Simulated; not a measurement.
**16-atom supercell of rocksalt MgO with displaced atoms**

Which settings matter for this cell? A base run comes first, then runs with one to three settings changed.

All numbers are computed with an electronic-structure code (PAW, plane waves).

1 further run of the same task is left out (for a known fault of the program).

## Step 1: The starting cell

16 atoms (8 O, 8 Mg); a = 5.960 Å, b = 5.960 Å, c = 5.960 Å, α = 60.00°, β = 60.00°, γ = 60.00°. All atoms were shaken off their sites by about 0.10 Å along each axis.

As a file:

```cif
data_structure
_symmetry_space_group_name_H-M 'P 1'
_symmetry_Int_Tables_number 1
_cell_length_a 5.9601
_cell_length_b 5.9601
_cell_length_c 5.9601
_cell_angle_alpha 60.000
_cell_angle_beta 60.000
_cell_angle_gamma 60.000
_cell_volume 149.71
loop_
_atom_site_label
_atom_site_type_symbol
_atom_site_fract_x
_atom_site_fract_y
_atom_site_fract_z
_atom_site_occupancy
O1 O 0.75021 0.25324 0.23208 1
O2 O 0.25987 0.76111 0.72547 1
O3 O 0.25070 0.75092 0.24917 1
O4 O 0.72728 0.21964 0.79278 1
O5 O 0.23586 0.28385 0.74049 1
O6 O 0.77479 0.75442 0.23735 1
O7 O 0.22346 0.27499 0.26461 1
O8 O 0.75401 0.74454 0.74375 1
Mg1 Mg 0.97146 0.02111 0.00498 1
Mg2 Mg 0.50692 0.48156 0.47775 1
Mg3 Mg 0.00023 0.01209 0.49885 1
Mg4 Mg 0.48176 0.51722 0.99130 1
Mg5 Mg 0.95919 0.50378 0.01159 1
Mg6 Mg 0.49508 0.02409 0.48603 1
Mg7 Mg 0.45916 0.02157 0.99694 1
Mg8 Mg 0.97901 0.49795 0.51515 1
```

## Step 2: PBEsol on the given atoms

in.yaml reads:

```yaml
crystal:
  lattice:
    - [0.000000, 4.214404, 4.214404]
    - [4.214404, 0.000000, 4.214404]
    - [4.214404, 4.214404, 0.000000]
  atoms:
    - { symbol: O, position: [0.750210, 0.253239, 0.232084] }
    - { symbol: O, position: [0.259872, 0.761106, 0.725470] }
    - { symbol: O, position: [0.250703, 0.750917, 0.249167] }
    - { symbol: O, position: [0.727278, 0.219642, 0.792775] }
    - { symbol: O, position: [0.235856, 0.283852, 0.740486] }
    - { symbol: O, position: [0.774787, 0.754424, 0.237349] }
    - { symbol: O, position: [0.223460, 0.274991, 0.264615] }
    - { symbol: O, position: [0.754008, 0.744540, 0.743753] }
    - { symbol: Mg, position: [0.971463, 0.021114, 0.004975] }
    - { symbol: Mg, position: [0.506924, 0.481558, 0.477750] }
    - { symbol: Mg, position: [0.000232, 0.012088, 0.498854] }
    - { symbol: Mg, position: [0.481757, 0.517220, 0.991299] }
    - { symbol: Mg, position: [0.959187, 0.503784, 0.011595] }
    - { symbol: Mg, position: [0.495082, 0.024086, 0.486026] }
    - { symbol: Mg, position: [0.459162, 0.021570, 0.996944] }
    - { symbol: Mg, position: [0.979006, 0.497951, 0.515146] }
  symmetry: { detect: false }
kpoints:
  mp_grid: { grid: [1, 1, 1], shift: [0.25, 0.25, 0.25] }
hamiltonian:
  xc: pbesol
scf:
  occupations: { method: fermi_dirac, width: 0.01 }
output:
  forces: true
  eigenvalues: true
  stress: true
  populations: true
```

Command:

```sh
> dft run in.yaml --threads 2 --pin off --max-ram 30400MiB --runs-dir r --events-out ev --progress --plain
```

The program printed:

```text
Pseudopotentials: kind: paw
Functional definition: PBEsol
  exchange = pbesol_x
  correlation = pbesol_c
Crystal: 16 atoms, lattice volume = 149.706 Å³
Basis set: ecut = 420 eV, 2891 PW (Γ), exchange–correlation on 80×80×80 points (8 copies of the dense FFT grid, shifted against one another)
Bands: 80, of which v1, the nominal top of the filled ones, is band 64 counted from 1 (63 counted from 0)
Symmetry: 1 space group operations
k-points: 1
Non-local potential: O, projectors of the file, l = 0: 2, l = 1: 2, l = 2: 1
Non-local potential: Mg, projectors of the file, l = 0: 3, l = 1: 2, l = 2: 1
PAW form: soft (Blöchl's): semilocal exchange-correlation on the pseudo side does not see the compensation charge
PAW frozen core: O, regenerated for the run's functional, and the local potential with it (the file was generated under x = pbe(κ = 0.804, μ = 0.2195149727645171), c = pbe(β = 0.06672455060314922))
PAW frozen core: Mg, regenerated for the run's functional, and the local potential with it (the file was generated under x = pbe(κ = 0.804, μ = 0.2195149727645171), c = pbe(β = 0.06672455060314922))
PAW one-centre angular grid: O, 110 points (default); XC on 64 Gauss nodes
PAW one-centre angular grid: Mg, 110 points (default); XC on 64 Gauss nodes
Initial density: superposition of atomic densities (neutral atoms: chi_scale 0, normalization atom), corrected by the library's trained network
Initial wavefunctions: pseudopotential atomic-orbital guess
Functional: x = pbesol(κ = 0.804, μ = 0.12345679012345678), c = pbesol(β = 0.046)
SCF iter   1: F=—  HF=-19802.193307 eV  |F-HF|=—  |Δ(HF+E_count)|=         —  Δρ=1.07e-2  dr2=5.39e-2  ethr=1.77e-3  ⟨swp⟩=6.0  Hψ=342  notcnv=0  defer=5
preconditioner: auto → Resta (q_TF=auto, 2.658 Å⁻¹)  ε∞=3.6  [insulator: Δε(μ)=4.950 eV  Ē_g=15.139 eV  σ=0.010 eV  W_gap=1.00  n_scr=58 (ndim 8)  ℏωp=24.3 eV  f_vac=0.000  D(μ)=0.00/eV (n_scr^D=0)  ε∞_Penn≈3.6]
SCF iter   2: F=—  HF=-19802.181805 eV  |F-HF|=—  |Δ(HF+E_count)|=   1.15e-2  Δρ=5.39e-3  dr2=1.57e-2  ethr=4.21e-5  ⟨swp⟩=3.0  Hψ=161  notcnv=0  defer=11
SCF iter   3: F=—  HF=-19802.181071 eV  |F-HF|=—  |Δ(HF+E_count)|=   7.34e-4  Δρ=9.99e-4  dr2=1.33e-3  ethr=1.23e-5  ⟨swp⟩=3.0  Hψ=130  notcnv=0  defer=11
SCF iter   4: F=—  HF=-19802.181138 eV  |F-HF|=—  |Δ(HF+E_count)|=   6.68e-5  Δρ=5.14e-4  dr2=3.05e-4  ethr=1.04e-6  ⟨swp⟩=2.0  Hψ=103  notcnv=0  defer=11
SCF iter   5: F=—  HF=-19802.181104 eV  |F-HF|=—  |Δ(HF+E_count)|=   3.38e-5  Δρ=1.28e-4  dr2=1.61e-5  ethr=2.39e-7  ⟨swp⟩=2.0  Hψ=98  notcnv=0  defer=11
SCF iter   6: F=—  HF=-19802.181106 eV  |F-HF|=—  |Δ(HF+E_count)|=   1.58e-6  Δρ=3.34e-5  dr2=1.39e-6  ethr=1.26e-8  ⟨swp⟩=2.0  Hψ=101  notcnv=0  defer=11
SCF iter   7: F=—  HF=-19802.181106 eV  |F-HF|=—  |Δ(HF+E_count)|=   3.17e-7  Δρ=9.45e-6  dr2=1.07e-7  ethr=1.09e-9  ⟨swp⟩=2.0  Hψ=100  notcnv=0  defer=11
SCF iter   8: F=-19802.181106 eV  HF=-19802.181106 eV  |F-HF|=4.61e-9  |Δ(HF+E_count)|=   4.25e-9  Δρ=2.81e-6  dr2=9.27e-9  ethr=7.81e-11  ⟨swp⟩=11.0  Hψ=378  notcnv=0
SCF 1 converged in 8 iterations: F = -19802.181106 eV  dr2 = 9.27e-9
SCF converged after 8 iterations
Free energy (F): -19802.181106 eV
Harris-Foulkes:  -19802.181106 eV  (|F-HF|=4.61e-9)
Internal energy: -19802.181106 eV  (E = F + TS)
E sigma→0 (E₀):  -19802.181106 eV
Fermi energy:    10.966095 eV
--- Per-component energies (eV) ---
  E_band       = -2331.107599
  E_kinetic    = 2050.375931
  E_local      = -12914.101060  (includes V_loc(G=0)·N_el)
  E_nonlocal   = 1151.441576
  E_hartree    = 4472.479213
  E_xc         = -831.813229
  E_vxc        = -1071.800425  (∫ρ·V_xc dr)
  E_paw        = -3466.588552  (= ΣΔE_a)
  E_vpaw       = -491.998857  (= ΣTr[D̂ρ^β])
  E_aug_tail   = 0.020109  (compensation charges beyond the density's cutoff)
  E_ewald      = -10264.748295
  E_core_change = 0.753201  (= ΣΔE_core)
  E_smearing   = -0.000000  (= −TS)
  E_closure    = -0.000000  (closes the sum)
  Σ components = -19802.181106   (vs F -19802.181106, Δ=0.00e0)
--- Forces (eV/Å), atoms counted from 1 ---
  atom   1  O      1.23129162     0.46649897    -0.69510791
  atom   2  O      0.23003035     0.09006362     0.32808026
  atom   3  O      0.06735855    -0.47829350     0.72296809
  atom   4  O     -0.37255669    -1.86144708     1.44406070
  atom   5  O     -0.65081555     0.73689392    -1.02104578
  atom   6  O      0.49730902    -0.27715141    -1.65463281
  atom   7  O     -0.91511149    -0.06229273    -0.33909446
  atom   8  O      0.90642244    -0.87313247    -0.30206529
  atom   9  Mg    -1.94882229     1.01516047    -0.24210665
  atom  10  Mg     2.63554416    -0.19772909     0.60576058
  atom  11  Mg    -0.52580912     1.03601273    -0.95026302
  atom  12  Mg    -0.04318946    -0.89939898    -0.31845027
  atom  13  Mg    -0.03091705     0.36800455     2.65007823
  atom  14  Mg    -0.88484102     0.31944374    -1.49510516
  atom  15  Mg    -0.29722191     1.14243902     0.25585725
  atom  16  Mg     0.10132214    -0.52508051     1.01106289
  max |Σ_I F_I| component: 8.77e-6 eV/Å
--- Stress (GPa, compression-positive) ---
        5.517779      -3.596627      -3.867670
       -3.596627       6.225977      -3.944661
       -3.867670      -3.944661       6.516740
  P = ⅓ Tr σ = 6.0868 GPa (60.868 kbar)
--- Band table (eV) ---
  k-point 0: bands = ["-64.2278", "-64.1538", "-64.0774", "-64.0712", "-63.8898", "-63.8204", "-63.7073", "-63.6851", "-31.2138", "-31.1875", "-31.1754", "-31.1393", "-31.0977", "-31.0946", "-31.0663", "-31.0464", "-31.0375", "-31.0225", "-31.0168", "-30.9907", "-30.8684", "-30.8430", "-30.8389", "-30.7985", "-30.7761", "-30.7654", "-30.6891", "-30.6766", "-30.6678", "-30.6581", "-30.6228", "-30.6156", "-9.1575", "-8.3107", "-7.9433", "-7.6793", "-7.5999", "-7.3696", "-7.1448", "-6.7690", "3.3119", "3.5176", "3.6938", "3.8337", "4.2940", "4.4317", "4.5678", "5.8717", "6.3049", "6.4019", "6.5381", "6.6912", "6.8008", "6.9157", "7.1038", "7.2112", "7.3260", "7.5350", "7.5773", "7.6605", "7.7420", "7.7830", "8.3429", "8.5056", "13.4266", "15.4441", "15.9899", "16.2845", "16.3783", "17.1916", "17.4431", "17.5860", "18.2252", "18.2626", "18.5649", "19.8321", "20.0368", "20.2320", "20.5575", "20.8132"]
--- Löwdin populations: 16 sites ---
  site symbol       q [e]
     0      O      7.4288
     1      O      7.3950
     2      O      7.4062
     3      O      7.4083
     4      O      7.4136
     5      O      7.4053
     6      O      7.4087
     7      O      7.4111
     8     Mg      8.4341
     9     Mg      8.4459
    10     Mg      8.4441
    11     Mg      8.4386
    12     Mg      8.4358
    13     Mg      8.4416
    14     Mg      8.4426
    15     Mg      8.4341
  spilling = 0.009425 (of n_electrons = 128.000000)
```

It took 2 s on 2 threads of AMD EPYC 7R13, shared host; peak memory 0.48 GiB.

Top filled level 8.506 eV, lowest empty level 13.427 eV: 4.92 eV apart at the single k point (¼, ¼, ¼).

## Step 3: Variant: functional Hartree–Fock, 4 extra bands, accuracy high

in.yaml, as its differences from that of step 2:

```diff
@@ -1 +1,2 @@
+accuracy: high
 crystal:
@@ -26,5 +27,7 @@
 hamiltonian:
-  xc: pbesol
+  xc: hf
 scf:
   occupations: { method: fermi_dirac, width: 0.01 }
+  max_iter: 80
+  n_extra_bands: 4
 output:
@@ -33,2 +36,5 @@
   stress: true
-  populations: true
+  write_density: true
+  write_potential: true
+  elf: true
+  volumetric_format: npy
```

Command:

```sh
> dft run in.yaml --threads 2 --pin off --max-ram 30400MiB --runs-dir r --events-out ev --progress --plain --backend cuda --devices 0, --max-vram 18GiB
```

The program printed:

```text
scf.n_extra_bands = 4 over 64 filled bands (N_el = 128.0): the run solves 68 bands
[... 1 set-up line as earlier in the session ...]
Functional definition: HF
  exchange = exact_x
  correlation = 0
Crystal: 16 atoms, lattice volume = 149.706 Å³
Basis set: ecut = 420 eV, 2891 PW (Γ)
Bands: 68, of which v1, the nominal top of the filled ones, is band 64 counted from 1 (63 counted from 0)
[... 1 set-up line as earlier in the session ...]
k-points: 1
[... 9 set-up lines as earlier in the session ...]
Functional: x = pbe(κ = 0.804, μ = 0.2195149727645171), c = none, warm-up for x = 0 pbe(κ = 0.804, μ = 0.2195149727645171) + 1 exact, c = none
SCF iter   1: F=—  HF=-19789.498161 eV  |F-HF|=—  |Δ(HF+E_count)|=         —  Δρ=2.36e-2  dr2=6.96e-1  ethr=1.77e-3  ⟨swp⟩=11.0  Hψ=302  notcnv=0
preconditioner: auto → none  [insulator: Δε(μ)=5.514 eV  Ē_g=13.162 eV  σ=0.010 eV  W_gap=1.00  n_scr=58 (ndim 8)  ℏωp=24.3 eV  f_vac=0.000  D(μ)=0.00/eV (n_scr^D=0)]
SCF iter   2: F=—  HF=-19789.347808 eV  |F-HF|=—  |Δ(HF+E_count)|=   1.50e-1  Δρ=1.34e-2  dr2=1.48e-1  ethr=5.44e-4  ⟨swp⟩=7.0  Hψ=196  notcnv=0  defer=1
iter 3 solved again at ethr=6.12e-6 eV; its pass at ethr=1.15e-4 eV (dr2=7.83e-3 eV) is discarded
SCF iter   3: F=—  HF=-19789.311332 eV  |F-HF|=—  |Δ(HF+E_count)|=   3.65e-2  Δρ=3.73e-3  dr2=7.75e-3  ethr=6.12e-6  ⟨swp⟩=4.0  Hψ=314  notcnv=0  defer=2
SCF iter   4: F=-19789.314816 eV  HF=-19789.316332 eV  |F-HF|=1.52e-3  |Δ(HF+E_count)|=   5.00e-3  Δρ=1.26e-3  dr2=1.90e-3  ethr=6.05e-6  ⟨swp⟩=6.0  Hψ=176  notcnv=0
SCF 1 stopped early in 4 iterations: F = -19789.314816 eV  dr2 = 1.90e-3
Initial density: handed on by an earlier stage of this run
Initial wavefunctions: those handed on with the density
Functional: x = 0 pbe(κ = 0.804, μ = 0.2195149727645171) + 1 exact, c = none
Exchange kernel: α = 1.0000, full range, Wigner–Seitz truncation, v(0) = 977.3973 eV·Å³, q-mesh 1×1×1, nearest image of the exchange supercell L = 5.96 Å, pair-density grid 27×27×27, without the augmentation charges, whose exchange is taken in its separable form (sized by the pseudopotential files, 36×36×36 at the most)
Frozen-core exchange: fock
SCF iter   1: F=—  HF=-19807.681810 eV  |F-HF|=—  |Δ(HF+E_count)|=         —  Δρ=2.37e-2  dr2=3.03e-1  ethr=1.49e-5  ⟨swp⟩=6.0  Hψ=301  notcnv=0
preconditioner: auto → none  [insulator: Δε(μ)=16.449 eV  Ē_g=25.673 eV  σ=0.010 eV  W_gap=1.00  n_scr=58 (ndim 8)  ℏωp=24.3 eV  f_vac=0.000  D(μ)=0.00/eV (n_scr^D=0)]
SCF iter   2: F=—  HF=-19807.413492 eV  |F-HF|=—  |Δ(HF+E_count)|=   2.68e-1  Δρ=9.27e-3  dr2=7.27e-2  ethr=1.49e-5  ⟨swp⟩=4.0  Hψ=211  notcnv=0
SCF iter   3: F=—  HF=-19807.370078 eV  |F-HF|=—  |Δ(HF+E_count)|=   4.34e-2  Δρ=2.39e-3  dr2=2.46e-1  ethr=1.49e-5  ⟨swp⟩=3.0  Hψ=196  notcnv=0
SCF iter   4: F=—  HF=-19808.479736 eV  |F-HF|=—  |Δ(HF+E_count)|=    1.11e0  Δρ=6.47e-3  dr2=8.00e-2  ethr=3.31e-6  ⟨swp⟩=5.0  Hψ=282  notcnv=0
SCF iter   5: F=—  HF=-19808.570595 eV  |F-HF|=—  |Δ(HF+E_count)|=   9.09e-2  Δρ=3.88e-3  dr2=2.72e-2  ethr=3.31e-6  ⟨swp⟩=5.0  Hψ=268  notcnv=0
SCF iter   6: F=—  HF=-19808.569742 eV  |F-HF|=—  |Δ(HF+E_count)|=   8.52e-4  Δρ=2.47e-3  dr2=9.14e-3  ethr=3.31e-6  ⟨swp⟩=5.0  Hψ=216  notcnv=0
SCF iter   7: F=-19808.566880 eV  HF=-19808.567054 eV  |F-HF|=1.74e-4  |Δ(HF+E_count)|=   2.69e-3  Δρ=3.73e-4  dr2=5.32e-4  ethr=3.31e-6  ⟨swp⟩=4.0  Hψ=191  notcnv=0
SCF 2 stopped early in 7 iterations: F = -19808.566880 eV  dr2 = 5.32e-4
  Residual-converged pass: ⟨swp⟩=5.0  Hψ=253  notcnv=0  max |occ|·‖R‖ = 3.6e-6 eV (tolerance 6.7e-6 eV)  dr2=5.32e-4  dr2_onsite=4.19e-5  max |Δocc| = 0.0e0
[... from here the SCF cycle lines were not kept, up to the last twenty ...]
hybrid outer 1: dexx = +1.786e0 eV, tail = 3.54e-2 eV
SCF iter   1: F=—  HF=-19808.551472 eV  |F-HF|=—  |Δ(HF+E_count)|=         —  Δρ=5.49e-4  dr2=3.29e-4  ethr=1.38e-4  ⟨swp⟩=3.0  Hψ=137  notcnv=0
preconditioner: auto → none  [insulator: Δε(μ)=16.599 eV  Ē_g=25.743 eV  σ=0.010 eV  W_gap=1.00  n_scr=58 (ndim 8)  ℏωp=24.3 eV  f_vac=0.000  D(μ)=0.00/eV (n_scr^D=0)]
SCF iter   2: F=—  HF=-19808.552475 eV  |F-HF|=—  |Δ(HF+E_count)|=   1.00e-3  Δρ=3.61e-4  dr2=1.49e-4  ethr=1.40e-7  ⟨swp⟩=5.0  Hψ=266  notcnv=0
SCF iter   3: F=—  HF=-19808.552497 eV  |F-HF|=—  |Δ(HF+E_count)|=   2.18e-5  Δρ=1.15e-4  dr2=1.43e-5  ethr=9.26e-8  ⟨swp⟩=4.0  Hψ=205  notcnv=0
SCF iter   4: F=—  HF=-19808.552500 eV  |F-HF|=—  |Δ(HF+E_count)|=   3.55e-6  Δρ=7.28e-5  dr2=4.20e-6  ethr=5.61e-9  ⟨swp⟩=5.0  Hψ=177  notcnv=0
SCF iter   5: F=-19808.552497 eV  HF=-19808.552498 eV  |F-HF|=8.78e-7  |Δ(HF+E_count)|=   1.97e-6  Δρ=2.59e-5  dr2=1.11e-6  ethr=2.68e-9  ⟨swp⟩=5.0  Hψ=178  notcnv=0
SCF 3 stopped early in 5 iterations: F = -19808.552497 eV  dr2 = 1.11e-6
  Residual-converged pass: ⟨swp⟩=4.0  Hψ=197  notcnv=0  max |occ|·‖R‖ = 5.8e-6 eV (tolerance 6.7e-6 eV)  dr2=1.13e-6  dr2_onsite=4.28e-8  max |Δocc| = 0.0e0
hybrid outer 2: dexx = +8.499e-4 eV, tail = 7.44e-5 eV, Δε = 3.22e-2 eV (about 2.91e-3 eV left of the loop's levels), ΔF = 3.73e-2 eV/Å (tail 1.74e-2)
SCF iter   1: F=—  HF=-19808.552554 eV  |F-HF|=—  |Δ(HF+E_count)|=         —  Δρ=7.13e-5  dr2=3.30e-6  ethr=2.91e-7  ⟨swp⟩=5.0  Hψ=144  notcnv=0
SCF iter   2: F=—  HF=-19808.552554 eV  |F-HF|=—  |Δ(HF+E_count)|=   2.84e-7  Δρ=3.01e-5  dr2=4.61e-7  ethr=2.24e-9  ⟨swp⟩=5.0  Hψ=212  notcnv=0
SCF iter   3: F=—  HF=-19808.552554 eV  |F-HF|=—  |Δ(HF+E_count)|=   2.24e-7  Δρ=1.65e-5  dr2=3.89e-7  ethr=2.70e-10  ⟨swp⟩=5.0  Hψ=231  notcnv=0
SCF iter   4: F=—  HF=-19808.552554 eV  |F-HF|=—  |Δ(HF+E_count)|=   2.16e-7  Δρ=3.14e-6  dr2=8.58e-9  ethr=2.59e-10  ⟨swp⟩=5.0  Hψ=175  notcnv=0
SCF iter   5: F=-19808.552554 eV  HF=-19808.552554 eV  |F-HF|=2.33e-10  |Δ(HF+E_count)|=   1.33e-8  Δρ=6.76e-7  dr2=9.94e-10  ethr=4.59e-12 (applied; sched 3.08e-12)  ⟨swp⟩=5.0  Hψ=237  notcnv=0
SCF 4 converged in 5 iterations: F = -19808.552554 eV  dr2 = 9.94e-10
  Residual-converged pass: ⟨swp⟩=2.0  Hψ=93  notcnv=0  max |occ|·‖R‖ = 1.2e-6 eV (tolerance 1.3e-6 eV)  dr2=9.93e-10  dr2_onsite=6.58e-11  max |Δocc| = 0.0e0
hybrid outer 3: dexx = +2.544e-6 eV, tail = 1.18e-7 eV, Δε = 1.92e-3 eV (about 1.61e-4 eV left of the loop's levels), ΔF = 1.15e-3 eV/Å (tail 7.00e-4)
SCF iter   1: F=—  HF=-19808.552554 eV  |F-HF|=—  |Δ(HF+E_count)|=         —  Δρ=1.74e-6  dr2=1.66e-9  ethr=4.61e-10  ⟨swp⟩=9.0  Hψ=155  notcnv=0
preconditioner: auto → none  [insulator: Δε(μ)=16.600 eV  Ē_g=25.743 eV  σ=0.010 eV  W_gap=1.00  n_scr=58 (ndim 8)  ℏωp=24.3 eV  f_vac=0.000  D(μ)=0.00/eV (n_scr^D=0)]
SCF iter   2: F=-19808.552554 eV  HF=-19808.552554 eV  |F-HF|=9.28e-10  |Δ(HF+E_count)|=   8.68e-9  Δρ=1.17e-6  dr2=1.05e-9  ethr=4.61e-12 (applied; sched 1.00e-12)  ⟨swp⟩=4.0  Hψ=238  notcnv=0
SCF 5 converged in 2 iterations: F = -19808.552554 eV  dr2 = 1.05e-9
  Residual-converged pass: ⟨swp⟩=2.0  Hψ=82  notcnv=0  max |occ|·‖R‖ = 1.1e-6 eV (tolerance 1.3e-6 eV)  dr2=1.05e-9  dr2_onsite=7.37e-11  max |Δocc| = 0.0e0
hybrid outer 4: dexx = +5.206e-9 eV, tail = 3.56e-9 eV, Δε = 5.22e-5 eV (about 1.34e-5 eV left of the loop's levels), ΔF = 8.09e-5 eV/Å (tail 7.49e-5)
hybrid SCF converged: 4 outer / 19 inner (+4 warm-up), last move |dexx| = 5.21e-9 eV, tail = 3.56e-9 eV
Stability not checked: this state was not tested for a lower state beside it, because the functional holds exact exchange (a hybrid, or Hartree-Fock), whose exchange loop this test does not read (fock_operator; see scf.lower_state_search)
Free energy (F): -19808.552554 eV
Harris-Foulkes:  -19808.552554 eV  (|F-HF|=9.31e-10)
Internal energy: -19808.552554 eV  (E = F + TS)
E sigma→0 (E₀):  -19808.552554 eV
Fermi energy:    11.095241 eV
--- Per-component energies (eV) ---
  E_band       = -3904.471961
  E_kinetic    = 2091.595747
  E_local      = -12887.892172  (includes V_loc(G=0)·N_el)
  E_nonlocal   = 1045.608089
  E_hartree    = 4516.727962
  E_xc         = 0.000000
  E_vxc        = 0.000000  (∫ρ·V_xc dr)
  E_exx        = -2521.842898  (= α·E_x^exact, valence–valence)
  E_paw        = -1786.240031  (= ΣΔE_a)
  E_vpaw       = 1856.427264  (= ΣTr[D̂ρ^β])
  E_aug_tail   = 0.019730  (compensation charges beyond the density's cutoff)
  E_ewald      = -10264.748295
  E_core_change = -1.780685  (= ΣΔE_core)
  E_smearing   = -0.000000  (= −TS)
  E_closure    = -0.000000  (closes the sum)
  Σ components = -19808.552554   (vs F -19808.552554, Δ=0.00e0)
--- Forces (eV/Å), atoms counted from 1 ---
  atom   1  O      1.57762137     0.62361102    -0.63231640
  atom   2  O      0.42566173     0.17766106     0.44964028
  atom   3  O      0.02933085    -0.50438593     1.08923318
  atom   4  O     -0.49725936    -2.11882939     1.84289748
  atom   5  O     -0.91555571     0.92894587    -1.24830644
  atom   6  O      0.50613875    -0.36598658    -2.04481393
  atom   7  O     -1.16598953     0.01129328    -0.54305187
  atom   8  O      1.00584913    -0.94049541    -0.42232307
  atom   9  Mg    -2.00421955     0.96885446    -0.49190049
  atom  10  Mg     2.92839666    -0.34155366     0.51575114
  atom  11  Mg    -0.61511854     1.28743718    -1.05694086
  atom  12  Mg    -0.06049617    -1.01708076    -0.41374703
  atom  13  Mg    -0.03540824     0.33147352     2.89268974
  atom  14  Mg    -1.01543440     0.28773516    -1.61010511
  atom  15  Mg    -0.27806401     1.22963204     0.41697976
  atom  16  Mg     0.11456110    -0.55837104     1.25628121
  max |Σ_I F_I| component: 5.92e-5 eV/Å
--- Stress (GPa, compression-positive) ---
        1.698259      -3.216076      -3.489066
       -3.216076       2.566893      -3.508950
       -3.489066      -3.508950       2.559701
  P = ⅓ Tr σ = 2.2750 GPa (22.750 kbar)
--- Band table (eV) ---
  k-point 0: bands = ["-87.2746", "-87.1784", "-87.1026", "-87.0764", "-86.8430", "-86.7555", "-86.6126", "-86.5975", "-46.7362", "-46.7255", "-46.7204", "-46.6409", "-46.6263", "-46.6151", "-46.5643", "-46.5537", "-46.5435", "-46.5228", "-46.5214", "-46.5079", "-46.3009", "-46.2936", "-46.2881", "-46.2202", "-46.2041", "-46.1888", "-46.0788", "-46.0656", "-46.0588", "-46.0500", "-46.0459", "-46.0229", "-20.6751", "-19.7144", "-19.2924", "-18.9736", "-18.8934", "-18.6307", "-18.3575", "-17.9031", "-2.8706", "-2.6091", "-2.3622", "-2.1873", "-1.7550", "-1.5752", "-1.4450", "-0.0195", "0.3372", "0.5253", "0.6681", "0.8120", "0.9697", "1.0948", "1.3630", "1.4493", "1.5665", "1.6937", "1.7385", "1.8611", "1.9023", "2.1933", "2.5942", "2.7954", "19.3951", "21.3704", "21.9358", "22.3081"]
```

Wall time 30 s (1 × NVIDIA H100 80GB HBM3 with 2 threads of AMD EPYC 7R13, shared host); peak host memory 1.2 GiB.

Against the first run: forces by 0.178 eV/Å rms; pressure -3.81 GPa; frontier spacing 16.60 eV (base 4.92). Total energies of different functionals, charges or dispersion terms don't compare.

[end of part 1 of 2]
